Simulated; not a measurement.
Write a Python script for the program through its Python package that makes energies of removing a hydrogen of CH6FNSi, SMILES NC[SiH2]F. Level of theory (for the species named): r2SCAN, def2-SVP basis, multiplicity 1.

| atom | x (Å) | y (Å) | z (Å) |
| --- | --- | --- | --- |
| N | -0.2480 | 1.3704 | 0.5747 |
| C | -0.5174 | -0.0365 | 0.4252 |
| Si | 0.7721 | -0.8912 | -0.6129 |
| F | 0.4447 | -2.4179 | -0.7826 |
| H | -0.4360 | 1.8679 | -0.3559 |
| H | -1.0095 | 1.8183 | 1.1814 |
| H | -0.5022 | -0.4780 | 1.4296 |
| H | -1.4589 | -0.1862 | -0.0306 |
| H | 0.8973 | -0.2532 | -1.9062 |
| H | 2.1410 | -0.8447 | 0.0803 |

Script `bde_ch6fnsi.py`:
```python
"""X-H bond energies and deprotonation of CH6FNSi without relaxation."""

import dft

BASIS = "def2-SVP"
FUNCTIONAL = "r2scan"


def energy(molecule, charge=0, unpaired=0):
    calc = (
        molecule.calculation()
        .basis(gaussian=BASIS)
        .functional(FUNCTIONAL)
    )
    if charge:
        calc = calc.charge(charge)
    if unpaired:
        calc = calc.spin("collinear", total=unpaired)
    report = calc.run().report
    if report["published_state_doubts"]:
        print("  doubts:", report["published_state_doubts"])
    return report["free_energy_ev"]

GEOMETRY = """
N    -0.24800    1.37040    0.57470
C    -0.51740   -0.03650    0.42520
Si    0.77210   -0.89120   -0.61290
F     0.44470   -2.41790   -0.78260
H    -0.43600    1.86790   -0.35590
H    -1.00950    1.81830    1.18140
H    -0.50220   -0.47800    1.42960
H    -1.45890   -0.18620   -0.03060
H     0.89730   -0.25320   -1.90620
H     2.14100   -0.84470    0.08030
"""

def without(molecule, index):
    rest = dft.Crystal.molecule()
    for i, site in enumerate(molecule.cartesian_sites):
        if i != index:
            rest = rest.atom(site.symbol, site.position_ang)
    return rest

ch6fnsi = dft.Crystal.molecule()
for line in GEOMETRY.strip().splitlines():
    symbol, *xyz = line.split()
    ch6fnsi = ch6fnsi.atom(symbol, [float(v) for v in xyz])

whole = energy(ch6fnsi, 0)
hydrogen = energy(dft.Crystal.molecule().atom("H", (0, 0, 0)), 0, 1)
print(f"E(molecule) = {whole:.5f} eV, E(H) = {hydrogen:.5f} eV")
for index in [5, 7, 9]:
    radical = energy(without(ch6fnsi, index), 0, 1)
    print(f"H{index}: homolysis {(radical + hydrogen - whole):.3f} eV")
    anion = energy(without(ch6fnsi, index), -1)
    print(f"H{index}: loss of a proton {(anion - whole):.3f} eV")
```

`python bde_ch6fnsi.py` gives:
```text
E(molecule) = -13210.13141 eV, E(H) = -13.58417 eV
H5: homolysis 4.184 eV
H5: loss of a proton 17.755 eV
H7: homolysis 3.975 eV
H7: loss of a proton 18.037 eV
H9: homolysis 4.113 eV
H9: loss of a proton 18.144 eV
```

Notes:
- Total energies depend on the basis set; only differences at equal settings carry meaning.
- The geometry is a force-field or estimated start, not a minimum of this method, and the basis set is short of its limit. All parts are taken at fixed geometry, without zero-point energy.
- Anions want diffuse functions, which this basis lacks.
- Finished in 30 s on 1 thread of Arm Neoverse V2 (shared host), peak memory 0.24 GiB.

(Lines on the test bed's own set-up are left out of the output.)
